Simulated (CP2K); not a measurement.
# HF/cc-pVDZ run of C3H10Si (trimethylsilane)

What is the energy change on altering one bond length of C3H10Si (trimethylsilane) at HF/cc-pVDZ? 

The results are computed with CP2K 2026.2.

### 1 The structure to begin with

The species is C3H10Si (14 atoms), meant as a singlet with charge 0. SMILES: `C[SiH](C)C`. Geometry: relaxed at PBE0-D4/def2-TZVP.

Bond lengths: C1–Si2 1.874 Å, Si2–C3 1.874 Å, Si2–C4 1.874 Å, C1–H5 1.093 Å, C1–H6 1.093 Å, C1–H7 1.094 Å, Si2–H8 1.494 Å, C3–H9 1.094 Å, C3–H10 1.093 Å, C3–H11 1.093 Å, C4–H12 1.093 Å, C4–H13 1.094 Å, C4–H14 1.093 Å. Some angles: C1–Si2–C3 110.3°, C1–Si2–C4 110.3°, C3–Si2–C4 110.3°, C1–Si2–H8 108.6°, C3–Si2–H8 108.6°, C4–Si2–H8 108.6°, Si2–C1–H5 111.2°, Si2–C1–H6 111.1°, Si2–C1–H7 110.9°, Si2–C3–H9 110.9°.

### 2 A single-point energy at HF/cc-pVDZ

run.inp

```
&GLOBAL
  PROJECT run
  RUN_TYPE ENERGY
  PRINT_LEVEL MEDIUM
&END GLOBAL

&FORCE_EVAL
  METHOD Quickstep
  &DFT
    BASIS_SET_FILE_NAME ./cc_pvdz.basis
    POTENTIAL_FILE_NAME POTENTIAL
    CHARGE 0
    MULTIPLICITY 1
    &QS
      METHOD GAPW
      EPS_DEFAULT 1.0E-10
    &END QS
    # real-space grids
    &MGRID
      CUTOFF 280
      REL_CUTOFF 50
      NGRIDS 4
    &END MGRID
    &POISSON
      PERIODIC NONE
      POISSON_SOLVER MULTIPOLE
    &END POISSON
    # SCF settings
    &SCF
      SCF_GUESS ATOMIC
      EPS_SCF 1.0E-07
      MAX_SCF 100
      ADDED_MOS 5
      &DIAGONALIZATION
        ALGORITHM STANDARD
      &END DIAGONALIZATION
      &MIXING
        METHOD DIRECT_P_MIXING
        ALPHA 0.4
      &END MIXING
    &END SCF
    &XC
      &XC_FUNCTIONAL NONE
      &END XC_FUNCTIONAL
      # exact exchange
      &HF
        FRACTION 1
        &SCREENING
          EPS_SCHWARZ 1.0E-10
          SCREEN_ON_INITIAL_P F
        &END SCREENING
        &INTERACTION_POTENTIAL
          POTENTIAL_TYPE COULOMB
        &END INTERACTION_POTENTIAL
        &MEMORY
          MAX_MEMORY 1050
        &END MEMORY
      &END HF
    &END XC
    # extra output
    &PRINT
      &MOMENTS
        PERIODIC F
        REFERENCE COM
        MAX_MOMENT 1
      &END MOMENTS
      &MO ON
        ENERGIES T
        OCCUPATION_NUMBERS T
        NDIGITS 6
        &EACH
          QS_SCF 0
        &END EACH
        ADD_LAST NUMERIC
      &END MO
      &LOWDIN ON
      &END LOWDIN
      &HIRSHFELD OFF
      &END HIRSHFELD
      &MO_MOLDEN ON
        NDIGITS 8
      &END MO_MOLDEN
    &END PRINT
  &END DFT
  # atoms, cell and kinds
  &SUBSYS
    &CELL
      ABC [angstrom] 10.9 11.5 10.7
      PERIODIC NONE
    &END CELL
    &COORD
      SCALED T
      C    0.40575688   0.60780870   0.40036916
      Si   0.46245413   0.51240000   0.53002336
      C    0.60724312   0.57315652   0.59814486
      C    0.48883028   0.36091304   0.47147196
      H    0.32031651   0.57429565   0.36088318
      H    0.38840826   0.69616522   0.43357477
      H    0.47320642   0.61291304   0.32490187
      H    0.36697706   0.50851304   0.63016355
      H    0.67968349   0.57745217   0.52758411
      H    0.64049083   0.51919130   0.67509813
      H    0.59278440   0.66098261   0.63426636
      H    0.40465596   0.32375652   0.43294860
      H    0.55838991   0.35999130   0.39781776
      H    0.52031651   0.30383478   0.54657477
    &END COORD
    &KIND C
      BASIS_SET cc-pVDZ
      POTENTIAL ALL
      LEBEDEV_GRID 194
      RADIAL_GRID 100
    &END KIND
    &KIND Si
      BASIS_SET cc-pVDZ
      POTENTIAL ALL
      LEBEDEV_GRID 194
      RADIAL_GRID 100
    &END KIND
    &KIND H
      BASIS_SET cc-pVDZ
      POTENTIAL ALL
      LEBEDEV_GRID 194
      RADIAL_GRID 100
    &END KIND
  &END SUBSYS
&END FORCE_EVAL
```

On the command line:

```
$ OMP_NUM_THREADS=1 cp2k.psmp run.inp > run.out
```

Output:

```text
CP2K| version string:                                       CP2K version 2026.2
[...]
 GLOBAL| Method name                                                        CP2K
[...]
 GLOBAL| Run type                                                         ENERGY
[...]
 DFT| Spin restricted Kohn-Sham (RKS) calculation                            RKS
 DFT| Multiplicity                                                             1
[...]
 DFT| Charge                                                                   0
[...]
 QS| Method:                                                                GAPW
[...]
 QS| Density cutoff [a.u.]:                                                140.0
[...]
 QS| Relative density cutoff [a.u.]:                                        25.0
[...]
                             - Atoms:                                         14
[...]
                             - Spherical basis functions:                    110
[...]
 Number of electrons:                                                         42
[...]
     1 P_Mix/Diag. 0.40E+00   10.7     0.89259434      -409.6103897596 -4.10E+02
[...]
    16 DIIS/Diag.  0.13E-07    0.6     0.00000003      -408.3881224200  1.08E-12
  *** SCF run converged in    16 steps ***
[...]
  Overlap energy of the core charge distribution:               0.00000733063609
  Self energy of the core charge distribution:               -227.10338669057509
  Core Hamiltonian energy:                                   -178.92970448371457
  Hartree energy:                                              72.77899526248947
  Exchange-correlation energy:                                  0.00000000000000
  Hartree-Fock Exchange energy:                               -39.56889280238085
[...]
                     Mulliken Population Analysis
 #  Atom  Element  Kind  Atomic population                           Net charge
       1     C        1          6.301863                             -0.301863
       2     Si       2         13.351354                              0.648646
       3     C        1          6.301760                             -0.301760
       4     C        1          6.301768                             -0.301768
       5     H        3          0.953446                              0.046554
       6     H        3          0.953379                              0.046621
       7     H        3          0.957751                              0.042249
       8     H        3          1.149363                             -0.149363
       9     H        3          0.957763                              0.042237
      10     H        3          0.953459                              0.046541
      11     H        3          0.953413                              0.046587
      12     H        3          0.953410                              0.046590
[...]
  Dipole moment [Debye]
    X=  0.3990874E+00 Y=  0.1730040E-01 Z= -0.4106269E+00  Total=      0.5728739
 ENERGY| Total FORCE_EVAL ( QS ) energy [hartree]           -408.388122419963622
[...]
```

Wall time 22 s (1 thread of Arm Neoverse V1, shared host); peak memory 0.7 GiB.

### 3 The distorted shape at the same level

qs.inp

```
&GLOBAL
   PROJECT_NAME qs
   RUN_TYPE ENERGY
   PRINT_LEVEL MEDIUM
&END GLOBAL

&FORCE_EVAL
   METHOD Quickstep
   &DFT
      BASIS_SET_FILE_NAME ./cc_pvdz.basis
      POTENTIAL_FILE_NAME POTENTIAL
      CHARGE 0
      MULTIPLICITY 1
      &QS
         METHOD GAPW
         EPS_DEFAULT 1.0E-10
      &END QS
      &MGRID
         CUTOFF 280
         REL_CUTOFF 50
         NGRIDS 4
      &END MGRID
      &POISSON
         PERIODIC NONE
         POISSON_SOLVER MULTIPOLE
      &END POISSON
      &SCF
         SCF_GUESS ATOMIC
         EPS_SCF 1.0E-07
         MAX_SCF 150
         ADDED_MOS 3
         &DIAGONALIZATION
            ALGORITHM STANDARD
         &END DIAGONALIZATION
         &MIXING
            METHOD DIRECT_P_MIXING
            ALPHA 0.4
         &END MIXING
      &END SCF
      &XC
         &XC_FUNCTIONAL NONE
         &END XC_FUNCTIONAL
         &HF
            FRACTION 1
            &SCREENING
               EPS_SCHWARZ 1.0E-10
               SCREEN_ON_INITIAL_P F
            &END SCREENING
            &INTERACTION_POTENTIAL
               POTENTIAL_TYPE COULOMB
            &END INTERACTION_POTENTIAL
            &MEMORY
               MAX_MEMORY 1050
            &END MEMORY
         &END HF
      &END XC
      &PRINT
         &MOMENTS
            PERIODIC F
            REFERENCE COM
            MAX_MOMENT 1
         &END MOMENTS
         &MO ON
            ENERGIES T
            OCCUPATION_NUMBERS T
            NDIGITS 6
            &EACH
               QS_SCF 0
            &END EACH
            ADD_LAST NUMERIC
         &END MO
         &LOWDIN ON
         &END LOWDIN
         &HIRSHFELD OFF
         &END HIRSHFELD
      &END PRINT
   &END DFT
   &SUBSYS
      &CELL
         ABC [angstrom] 11 11.7 11
         PERIODIC NONE
      &END CELL
      &COORD
         C      4.426407     7.172078     4.329917
         Si     5.137094     5.910321     5.925283
         C      6.715294     6.609022     6.654183
         C      5.424594     4.168221     5.298783
         H      3.495106     6.786678     3.907417
         H      4.237306     8.188178     4.685217
         H      5.161606     7.230778     3.522417
         H      4.096393     5.865622     6.996783
         H      7.504894     6.658421     5.899183
         H      7.077694     5.988421     7.477583
         H      6.557694     7.619022     7.040683
         H      4.507094     3.740922     4.886583
         H      6.182794     4.157621     4.510683
         H      5.767794     3.511822     6.102383
      &END COORD
      &KIND C
         BASIS_SET cc-pVDZ
         POTENTIAL ALL
         LEBEDEV_GRID 194
         RADIAL_GRID 100
      &END KIND
      &KIND Si
         BASIS_SET cc-pVDZ
         POTENTIAL ALL
         LEBEDEV_GRID 194
         RADIAL_GRID 100
      &END KIND
      &KIND H
         BASIS_SET cc-pVDZ
         POTENTIAL ALL
         LEBEDEV_GRID 194
         RADIAL_GRID 100
      &END KIND
   &END SUBSYS
&END FORCE_EVAL
```

On the command line:

```
$ OMP_NUM_THREADS=1 cp2k.psmp -i qs.inp -o qs.out
```

Output (excerpt; [...] marks lines left out):

```text
CP2K| version string:                                       CP2K version 2026.2
[...]
 GLOBAL| Method name                                                        CP2K
[...]
 GLOBAL| Run type                                                         ENERGY
[...]
 DFT| Spin restricted Kohn-Sham (RKS) calculation                            RKS
 DFT| Multiplicity                                                             1
[...]
 DFT| Charge                                                                   0
[...]
 QS| Method:                                                                GAPW
[...]
 QS| Density cutoff [a.u.]:                                                140.0
[...]
 QS| Relative density cutoff [a.u.]:                                        25.0
[...]
                             - Atoms:                                         14
[...]
                             - Spherical basis functions:                    110
[...]
 Number of electrons:                                                         42
[...]
     1 P_Mix/Diag. 0.40E+00   10.4     0.88111088      -409.3415126039 -4.09E+02
[...]
    17 DIIS/Diag.  0.40E-07    0.7     0.00000005      -408.3717066352  2.84E-13
  *** SCF run converged in    17 steps ***
[...]
  Overlap energy of the core charge distribution:               0.00000732383769
  Self energy of the core charge distribution:               -227.10338669057509
  Core Hamiltonian energy:                                   -179.12906940918998
  Hartree energy:                                              72.98257207051418
  Exchange-correlation energy:                                  0.00000000000000
  Hartree-Fock Exchange energy:                               -39.48961827556874
[...]
                     Mulliken Population Analysis
 #  Atom  Element  Kind  Atomic population                           Net charge
       1     C        1          6.359219                             -0.359219
       2     Si       2         13.339248                              0.660752
       3     C        1          6.298107                             -0.298107
       4     C        1          6.298045                             -0.298045
[...]
  Dipole moment [Debye]
    X=  0.6371696E+00 Y= -0.3374169E+00 Z=  0.2093831E-02  Total=      0.7209990
 ENERGY| Total FORCE_EVAL ( QS ) energy [hartree]           -408.371706635173439
[...]
```

It took 23 s on 1 thread of Arm Neoverse V1, shared host; peak memory 0.75 GiB.

### 4 Outcome

Level: HF/cc-pVDZ.

```
                                                          quantity          value
                                         first shape: total energy  -408.38812 Eh
                                        first shape: dipole moment         0.57 D
                                          first shape: HOMO energy      -11.66 eV
                                          first shape: LUMO energy        4.62 eV
                                        first shape: HOMO–LUMO gap       16.28 eV
                                     distorted shape: total energy  -408.37171 Eh
                                    distorted shape: dipole moment         0.72 D
                                      distorted shape: HOMO energy      -10.71 eV
                                      distorted shape: LUMO energy        4.60 eV
                                    distorted shape: HOMO–LUMO gap       15.32 eV
energy change with the C1–Si2 bond stretched from 1.874 to 2.155 Å       0.447 eV
```

**Reading.** With the C1–Si2 bond stretched from 1.874 to 2.155 Å the energy rises by 0.45 eV (43.1 kJ/mol). The first shape isn't relaxed at this level, so the change isn't measured from a minimum.
